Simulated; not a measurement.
# Zr2Sc: a trial structure relaxed, part 3 of 3

Aim: relax Zr2Sc from this start, fluorite type (Fm-3m, No. 225), and see where it ends.

DFT PBE, scalar-relativistic, plane waves, PAW.

### 4 Full relaxation

The input, input.yaml:

```yaml
crystal:
  lattice:
    - [0.0, 3.4180086443, 3.4180086443]
    - [3.4180086443, 0.0, 3.4180086443]
    - [3.4180086443, 3.4180086443, 0.0]
  atoms:
    - { symbol: Zr, position: [0.25, 0.25, 0.25] }
    - { symbol: Zr, position: [0.75, 0.75, 0.75] }
    - { symbol: Sc, position: [0.0, 0.0, 0.0] }
basis:
  ecutwfc: 420
kpoints:
  mp_grid: { grid: [12, 12, 12] }
hamiltonian:
  xc: pbe
scf:
  occupations: { method: gaussian, width: 0.1 }
output:
  forces: true
  stress: true
  eigenvalues: true
relax:
  adjacent_minimum: "off"
  f_tol: 0.01
  max_steps: 80
  cell: { stress_tol: 0.05 }
```

Run with:

```console
$ dft run input.yaml --threads 1 --pin off --max-ram 2560MiB --backend cpu --events-out ev --progress --plain --runs-dir out
```

Output:

```text
Warning: RAYON_NUM_THREADS=1 ignored (pool sized by the plan → 1); use --threads N
Engine: dft, x86_64-unknown-linux-gnu
Pseudopotentials: kind: paw
Pseudopotential: Zr, paw, valence charge 12, recommended cutoff 420 eV (normal), Zr.paw
Pseudopotential: Sc, paw, valence charge 11, recommended cutoff 420 eV (normal), Sc.paw
Functional definition: PBE
  parameter kappa = 0.804
  parameter beta = 0.06672455060314922
  exchange = pbe_x(kappa = kappa, mu = beta*pi^2/3)
  correlation = pbe_c(beta = beta)
Crystal: 3 atoms, lattice volume = 79.864 Å³
Basis set: ecut = 420 eV, 1471 PW (Γ), exchange–correlation on 72×72×72 points (8 copies of the dense FFT grid, shifted against one another)
Bands: 22, of which v1, the nominal top of the filled ones, is band 18 counted from 1 (17 counted from 0)
Symmetry: 48 space group operations
Space group: Fm-3m (ITA 225), of the structure as read, at distance tolerance 4.3e-5 Å
k-points: 72 of 1728
Non-local potential: Zr, projectors of the file, l = 0: 3, l = 1: 2, l = 2: 2, l = 3: 2
Non-local potential: Sc, projectors of the file, l = 0: 3, l = 1: 2, l = 2: 3, l = 3: 1
PAW form: soft (Blöchl's): semilocal exchange-correlation on the pseudo side does not see the compensation charge
PAW one-centre angular grid: Zr, 590 points (default); XC on 64 Gauss nodes
PAW one-centre angular grid: Sc, 590 points (default); XC on 64 Gauss nodes
Initial density: superposition of atomic densities (neutral atoms: chi_scale 0, normalization atom), corrected by the library's trained network
Initial wavefunctions: pseudopotential atomic-orbital guess
Functional: x = pbe(κ = 0.804, μ = 0.2195149727645171), c = pbe(β = 0.06672455060314922)
SCF iter   1: F=—  HF=-10500.651730 eV  |F-HF|=—  |Δ(HF+E_count)|=         —  Δρ=6.07e-3  dr2=2.13e-2  ethr=1.77e-3  ⟨swp⟩=4.0  Hψ=6152  notcnv=0
preconditioner: auto → Kerker (q_TF=auto, 2.378 Å⁻¹)  [metal: Δε(μ)=0.002 eV  Ē_g=2.138 eV  σ=0.100 eV  W_gap=0.01  n_scr=14 (ndim 8)  ℏωp=13.8 eV  f_vac=0.000  D(μ)=6.03/eV (n_scr^D=64)]
SCF iter   2: F=—  HF=-10500.651568 eV  |F-HF|=—  |Δ(HF+E_count)|=   1.61e-4  Δρ=3.39e-3  dr2=4.72e-3  ethr=6.08e-5  ⟨swp⟩=1.6  Hψ=2294  notcnv=0
SCF iter   3: F=—  HF=-10500.652616 eV  |F-HF|=—  |Δ(HF+E_count)|=   1.05e-3  Δρ=1.41e-3  dr2=2.15e-3  ethr=1.35e-5  ⟨swp⟩=2.4  Hψ=2245  notcnv=0
SCF iter   4: F=—  HF=-10500.652510 eV  |F-HF|=—  |Δ(HF+E_count)|=   1.06e-4  Δρ=2.54e-4  dr2=6.24e-5  ethr=6.15e-6  ⟨swp⟩=2.0  Hψ=1902  notcnv=0
SCF iter   5: F=—  HF=-10500.652506 eV  |F-HF|=—  |Δ(HF+E_count)|=   3.86e-6  Δρ=7.13e-5  dr2=8.24e-6  ethr=1.78e-7  ⟨swp⟩=2.1  Hψ=1934  notcnv=0
SCF iter   6: F=—  HF=-10500.652505 eV  |F-HF|=—  |Δ(HF+E_count)|=   5.45e-7  Δρ=2.41e-5  dr2=9.55e-7  ethr=2.35e-8  ⟨swp⟩=2.0  Hψ=1921  notcnv=0
SCF iter   7: F=-10500.652505 eV  HF=-10500.652505 eV  |F-HF|=1.71e-8  |Δ(HF+E_count)|=   3.21e-8  Δρ=7.88e-6  dr2=6.27e-8  ethr=2.86e-10  ⟨swp⟩=3.0  Hψ=6095  notcnv=0
SCF 1 converged in 7 iterations: F = -10500.652505 eV  dr2 = 6.27e-8
relax step   1: F+E_penalty+E_count = -10500.65250511 eV  Δ(F+E_penalty+E_count) = +0.000e0 eV  max|allowed force component| = 2.313e-18 eV/Å  Δτ_max = 0.0000 Å  P = +0.284 GPa  Ω = 79.864 Å³  (7 SCF iters, dr2 threshold 1.00e-7 eV, accepted)
Crystal: 3 atoms, lattice volume = 80.457 Å³
Basis set: ecut = 420 eV, 1591 PW (Γ), exchange–correlation on 72×72×72 points (8 copies of the dense FFT grid, shifted against one another)
Initial density: handed on by an earlier stage of this run
Initial wavefunctions: those handed on with the density
iter 1 solved again at ethr=9.48e-7 eV; its pass at ethr=3.10e-3 eV (dr2=3.32e-4 eV) is discarded
SCF iter   1: F=—  HF=-10500.652771 eV  |F-HF|=—  |Δ(HF+E_count)|=         —  Δρ=3.83e-4  dr2=3.01e-4  ethr=9.48e-7  ⟨swp⟩=2.0  Hψ=8811  notcnv=0
preconditioner: auto → Kerker (q_TF=auto, 2.375 Å⁻¹)  [metal: Δε(μ)=0.000 eV  Ē_g=2.120 eV  σ=0.100 eV  W_gap=0.00  n_scr=14 (ndim 8)  ℏωp=13.7 eV  f_vac=0.000  D(μ)=6.07/eV (n_scr^D=64)]
SCF iter   2: F=—  HF=-10500.652732 eV  |F-HF|=—  |Δ(HF+E_count)|=   3.93e-5  Δρ=1.34e-4  dr2=2.49e-5  ethr=8.59e-7  ⟨swp⟩=2.0  Hψ=1915  notcnv=0
SCF iter   3: F=—  HF=-10500.652730 eV  |F-HF|=—  |Δ(HF+E_count)|=   1.60e-6  Δρ=8.21e-5  dr2=1.51e-5  ethr=7.12e-8  ⟨swp⟩=1.4  Hψ=1643  notcnv=0
SCF iter   4: F=—  HF=-10500.652726 eV  |F-HF|=—  |Δ(HF+E_count)|=   4.12e-6  Δρ=2.13e-5  dr2=6.05e-7  ethr=4.32e-8  ⟨swp⟩=2.0  Hψ=1956  notcnv=0
SCF iter   5: F=-10500.652726 eV  HF=-10500.652726 eV  |F-HF|=5.40e-9  |Δ(HF+E_count)|=   1.07e-7  Δρ=7.48e-6  dr2=6.96e-8  ethr=5.75e-10  ⟨swp⟩=4.2  Hψ=5853  notcnv=0
SCF 2 converged in 5 iterations: F = -10500.652726 eV  dr2 = 6.96e-8
relax step   2: F+E_penalty+E_count = -10500.65272612 eV  Δ(F+E_penalty+E_count) = -2.210e-4 eV  max|allowed force component| = 9.252e-18 eV/Å  Δτ_max = 0.0000 Å  P = -0.128 GPa  Ω = 80.457 Å³  energy of the carried Pulay correction = -6.465e-5 eV  (5 SCF iters, dr2 threshold 2.01e-7 eV, accepted)
Crystal: 3 atoms, lattice volume = 80.272 Å³
iter 1 solved again at ethr=9.53e-8 eV; its pass at ethr=3.10e-3 eV (dr2=3.33e-5 eV) is discarded
SCF iter   1: F=—  HF=-10500.652824 eV  |F-HF|=—  |Δ(HF+E_count)|=         —  Δρ=1.23e-4  dr2=3.04e-5  ethr=9.53e-8  ⟨swp⟩=2.0  Hψ=8762  notcnv=0
preconditioner: auto → Kerker (q_TF=auto, 2.376 Å⁻¹)  [metal: Δε(μ)=0.006 eV  Ē_g=2.122 eV  σ=0.100 eV  W_gap=0.03  n_scr=14 (ndim 8)  ℏωp=13.7 eV  f_vac=0.000  D(μ)=6.10/eV (n_scr^D=64)]
SCF iter   2: F=—  HF=-10500.652821 eV  |F-HF|=—  |Δ(HF+E_count)|=   3.15e-6  Δρ=4.18e-5  dr2=2.12e-6  ethr=8.69e-8  ⟨swp⟩=2.0  Hψ=1918  notcnv=0
SCF iter   3: F=—  HF=-10500.652821 eV  |F-HF|=—  |Δ(HF+E_count)|=   3.02e-7  Δρ=2.47e-5  dr2=1.25e-6  ethr=6.06e-9  ⟨swp⟩=1.8  Hψ=1723  notcnv=0
SCF iter   4: F=—  HF=-10500.652820 eV  |F-HF|=—  |Δ(HF+E_count)|=   2.84e-7  Δρ=1.19e-5  dr2=2.73e-7  ethr=3.56e-9  ⟨swp⟩=2.0  Hψ=1669  notcnv=0
SCF iter   5: F=-10500.652820 eV  HF=-10500.652820 eV  |F-HF|=3.84e-9  |Δ(HF+E_count)|=   7.60e-8  Δρ=2.93e-6  dr2=1.83e-8  ethr=1.16e-10  ⟨swp⟩=3.0  Hψ=6069  notcnv=0
SCF 3 converged in 5 iterations: F = -10500.652820 eV  dr2 = 1.83e-8
relax step   3: F+E_penalty+E_count = -10500.65282020 eV  Δ(F+E_penalty+E_count) = -9.408e-5 eV  max|allowed force component| = 2.674e-18 eV/Å  Δτ_max = 0.0000 Å  P = -0.001 GPa  Ω = 80.272 Å³  energy of the carried Pulay correction = -4.454e-5 eV  (5 SCF iters, dr2 threshold 4.07e-8 eV, accepted)
Initial wavefunctions: pseudopotential atomic-orbital guess (no wavefunctions were taken with the density)
iter 1 solved again at ethr=2.32e-7 eV; its pass at ethr=3.10e-3 eV (dr2=8.11e-5 eV) is discarded
SCF iter   1: F=—  HF=-10500.652861 eV  |F-HF|=—  |Δ(HF+E_count)|=         —  Δρ=7.92e-6  dr2=2.07e-8  ethr=2.32e-7  ⟨swp⟩=3.1  Hψ=10088  notcnv=0
eigensolver tolerance schedule: the retry pair's looser diagonalisation over-reported the residual by 3908.99 of it (diagonalisation noise at 0.41 of the residual, at the tolerance the schedule requests for it); recorded, not acted on — ethr = c·dr2/N_el stays at c = 1.0e-1
preconditioner: auto → Kerker (q_TF=auto, 2.376 Å⁻¹)  [metal: Δε(μ)=0.006 eV  Ē_g=2.122 eV  σ=0.100 eV  W_gap=0.03  n_scr=14 (ndim 8)  ℏωp=13.7 eV  f_vac=0.000  D(μ)=6.09/eV (n_scr^D=64)]
SCF iter   2: F=—  HF=-10500.652862 eV  |F-HF|=—  |Δ(HF+E_count)|=   4.22e-7  Δρ=4.45e-6  dr2=1.31e-8  ethr=5.92e-11  ⟨swp⟩=3.2  Hψ=3518  notcnv=0
SCF iter   3: F=—  HF=-10500.652862 eV  |F-HF|=—  |Δ(HF+E_count)|=   3.29e-8  Δρ=1.15e-6  dr2=1.90e-9  ethr=3.74e-11  ⟨swp⟩=2.2  Hψ=1923  notcnv=0
SCF iter   4: F=—  HF=-10500.652862 eV  |F-HF|=—  |Δ(HF+E_count)|=  4.26e-10  Δρ=7.59e-7  dr2=7.85e-10  ethr=5.42e-12  ⟨swp⟩=2.0  Hψ=1961  notcnv=0
SCF iter   5: F=—  HF=-10500.652862 eV  |F-HF|=—  |Δ(HF+E_count)|=  6.73e-11  Δρ=3.80e-7  dr2=1.16e-10  ethr=2.24e-12  ⟨swp⟩=2.0  Hψ=2018  notcnv=0
SCF iter   6: F=-10500.652862 eV  HF=-10500.652862 eV  |F-HF|=1.09e-11  |Δ(HF+E_count)|=  1.07e-10  Δρ=8.33e-8  dr2=4.09e-12  ethr=1.00e-12  ⟨swp⟩=4.2  Hψ=6855  notcnv=0
SCF 4 converged in 6 iterations: F = -10500.652862 eV  dr2 = 4.09e-12
relax step   4: F+E_penalty+E_count = -10500.65286180 eV  Δ(F+E_penalty+E_count) = -4.160e-5 eV  max|allowed force component| = 5.011e-18 eV/Å  Δτ_max = 0.0000 Å  P = -0.001 GPa  Ω = 80.272 Å³  stress off target by 5.38e-4 GPa  SCF on the basis re-selected at this cell (its energy is not comparable with the rows above)  (6 SCF iters)
basis re-selected at this cell: Δ(F+E_penalty+E_count) = -4.160e-5 eV, ΔP = +0.000 GPa vs the last step (what re-selecting the basis moved, of the pressure what is left beyond the Pulay correction that the steps carried, after the strain that the cell walked since its last selection, with what the two solves' SCF thresholds leave and, on support functions, any second-order correction that the steps lacked; it is no measure of the basis error at this ecutwfc). This SCF's stress stands 5.38e-4 GPa from its target on what of the cell is left free (relax.cell.stress_tol is 5.00e-2 GPa) and its largest allowed force component is 5.01e-18 eV/Å (relax.f_tol is 1.00e-2 eV/Å): within both
SCF converged after 6 iterations
Free energy (F): -10500.652862 eV
Harris-Foulkes:  -10500.652862 eV  (|F-HF|=1.09e-11)
Internal energy: -10500.622408 eV  (E = F + TS)
E sigma→0 (E₀):  -10500.637635 eV
Entropy (-TS):   -0.030454 eV (-10.151 meV/atom)
Fermi energy:    10.351968 eV
--- Per-component energies (eV) ---
  E_band       = -431.499016
  E_kinetic    = 924.055955
  E_local      = -2455.641837  (includes V_loc(G=0)·N_el)
  E_nonlocal   = 248.790871
  E_hartree    = 818.769158
  E_xc         = -424.734095
  E_vxc        = -507.201075  (∫ρ·V_xc dr)
  E_paw        = -6865.027972  (= ΣΔE_a)
  E_vpaw       = -279.041344  (= ΣTr[D̂ρ^β])
  E_aug_tail   = 0.000060  (compensation charges beyond the density's cutoff)
  E_ewald      = -2746.834548
  E_smearing   = -0.030454  (= −TS)
  E_closure    = 0.000000  (closes the sum)
  Σ components = -10500.652862   (vs F -10500.652862, Δ=0.00e0)
--- Forces (eV/Å), atoms counted from 1 ---
  atom   1  Zr     0.00000000    -0.00000000    -0.00000000
  atom   2  Zr     0.00000000    -0.00000000     0.00000000
  atom   3  Sc     0.00000000    -0.00000000    -0.00000000
  max |Σ_I F_I| component: 9.25e-18 eV/Å
--- Stress (GPa, compression-positive) ---
       -0.000538       0.000000       0.000000
       -0.000000      -0.000538       0.000000
        0.000000       0.000000      -0.000538
  P = ⅓ Tr σ = -0.0005 GPa (-0.005 kbar)
--- Band table (eV; the first three rows and the last of 72) ---
  k-point 0: bands = ["-38.5913", "-38.3981", "-38.3517", "-17.2732", "-17.2732", "-17.2732", "-16.5784", "-16.5784", "-16.5784", "-16.2839", "-16.2839", "-16.2839", "5.5781", "8.7581", "8.7581", "9.6288", "9.6288", "9.6288", "11.1707", "11.1707", "11.1707", "14.1836"]
  k-point 1: bands = ["-38.5879", "-38.3991", "-38.3542", "-17.2764", "-17.2764", "-17.2758", "-16.5723", "-16.5723", "-16.5649", "-16.2958", "-16.2869", "-16.2869", "5.6660", "8.8030", "8.8030", "9.5813", "9.6697", "9.6697", "11.1432", "11.1432", "11.1710", "13.9585"]
  k-point 2: bands = ["-38.5781", "-38.4022", "-38.3612", "-17.2848", "-17.2848", "-17.2810", "-16.5553", "-16.5553", "-16.5294", "-16.3291", "-16.2958", "-16.2958", "5.9238", "8.9362", "8.9362", "9.4750", "9.7855", "9.7855", "11.0664", "11.0664", "11.1085", "13.4374"]
  k-point 71: bands = ["-38.4848", "-38.4290", "-38.4290", "-17.3789", "-17.2867", "-17.2867", "-16.6214", "-16.4334", "-16.3828", "-16.3828", "-16.3257", "-16.3219", "8.6089", "8.6089", "8.8552", "8.8937", "10.5901", "10.5901", "10.7541", "11.2062", "11.4254", "11.4254"]
--- Relaxed structure (3 steps of the walk, 3 accepted, 1 SCFs on fresh bases) ---
  F+E_penalty+E_count = -10500.65286180 eV   max|allowed force component| = 5.011e-18 eV/Å   (the final SCF, on the basis selected at the relaxed cell)
  cell:  # Å, volume = 80.2719 Å³
    - [9.872283313735207e-35, 3.423822641735211, 3.423822641735211]
    - [3.423822641735211, -7.324597297287409e-35, 3.423822641735211]
    - [3.423822641735211, 3.423822641735211, -4.4584505287836404e-35]
  atoms:
    - { symbol: Zr, position: [0.25000000000000006, 0.25000000000000006, 0.25000000000000006] }
    - { symbol: Zr, position: [0.75, 0.75, 0.75] }
    - { symbol: Sc, position: [-9.852698032927649e-35, 1.642829637882506e-34, 7.685287885442167e-35] }
```

It took 43 s on 1 thread of Intel Xeon Platinum 8259CL at 2.50GHz (Skylake/Cascade Lake), shared host; peak memory 0.51 GiB.

Step by step:

```csv
step,energy from step 1 (eV/cell),largest force component (eV/Å),pressure (GPa),volume (Å³)
1,0.0000,0.0000,0.28,79.86
2,-0.0002,0.0000,-0.13,80.46
3,-0.0003,0.0000,0.00,80.27
4,-0.0004,0.0000,0.00,80.27
```

Step 1 is the start. Step 4 repeats the geometry before it on a plane-wave basis chosen anew for that cell, so its energy need not be comparable with the rows above.

Lengths and angles in the start's conventional setting:

|  | before | after | change |
| --- | --- | --- | --- |
| a (Å) | 6.836 | 6.848 | +0.2 % |
| b (Å) | 6.836 | 6.848 | +0.2 % |
| c (Å) | 6.836 | 6.848 | +0.2 % |
| volume (Å³/atom) | 26.62 | 26.76 | +0.5 % |
| shortest distance (Å) | 2.960 | 2.965 | +0.2 % |
| space group (0.01 Å) | Fm-3m | Fm-3m | same |

The run keeps the 48 symmetry operations of the start, so it could not have lowered the symmetry.

### 5 The same system, input altered

The input, input.yaml:

```yaml
crystal:
  lattice:
    - [0.0, 3.4238226417, 3.4238226417]
    - [3.4238226417, 0.0, 3.4238226417]
    - [3.4238226417, 3.4238226417, 0.0]
  atoms:
    - { symbol: Zr, position: [0.25, 0.25, 0.25] }
    - { symbol: Zr, position: [0.75, 0.75, 0.75] }
    - { symbol: Sc, position: [0.0, 0.0, 0.0] }
basis:
  ecutwfc: 420
kpoints:
  mp_grid: { grid: [12, 12, 12] }
hamiltonian:
  xc: pbe
  hubbard: { sites: [{ species: Zr, l: f, u_eff: 30.0 }] }
scf:
  occupations: { method: gaussian, width: 0.1 }
  max_iter: 60
output:
  forces: true
  eigenvalues: true
  stress: true
```

Run with:

```console
$ dft run input.yaml --threads 1 --pin off --max-ram 2560MiB --backend cpu --events-out ev --progress --plain --runs-dir out
```

Output:

```text
Error: inconsistent input (hamiltonian.hubbard.sites[].l, hamiltonian.hubbard.sites[].shell): the file of Zr doesn't list 4f, and it can't be added: PBE doesn't bind the shell 4f of the free atom, whose level lies at +1.03 eV. Type an atom or ion with it (hamiltonian.pseudopotentials.projection_atoms), take another file or name another shell
```

Wall time 0.31 s (1 thread of Intel Xeon Platinum 8259CL at 2.50GHz (Skylake/Cascade Lake), shared host); peak memory 0.1 GiB.

### 6 What went wrong

The program refused the input before any cycle. The line that matters: «inconsistent input (hamiltonian.hubbard.sites[].l, hamiltonian.hubbard.sites[].shell): the file of Zr doesn't list 4f, and it can't be added: PBE doesn't bind the shell 4f of the free atom, whose level lies at +1.03 eV ...»

Look at the input: hamiltonian.hubbard.sites is [{species: Zr, l: f, u_eff: 30.0}]. There is no such shell to put a U on.

Remedy: delete hamiltonian.hubbard.sites.

### 7 Results

What follows sums up all 3 parts. Changes of volume or cell count from the first structure of part 1.

Formation energies count from the elements, computed with the same settings in runs not shown here.

| quantity | value |
| --- | --- |
| cell (conventional) | a = 6.848 Å, b = 6.848 Å, c = 6.848 Å, α = 90.00°, β = 90.00°, γ = 90.00° |
| space group | Fm-3m (No. 225) |
| volume | 26.76 Å³/atom |
| gap on the mesh | none (metal) |
| formation energy from the elements | +0.948 eV/atom |

What this shows: The space group stayed Fm-3m, and from the first guess the volume went from 16.90 to 26.76 Å³/atom. The formation energy of +0.95 eV/atom is positive, so the elements lie lower than this structure; another structure of the compound can lie lower.
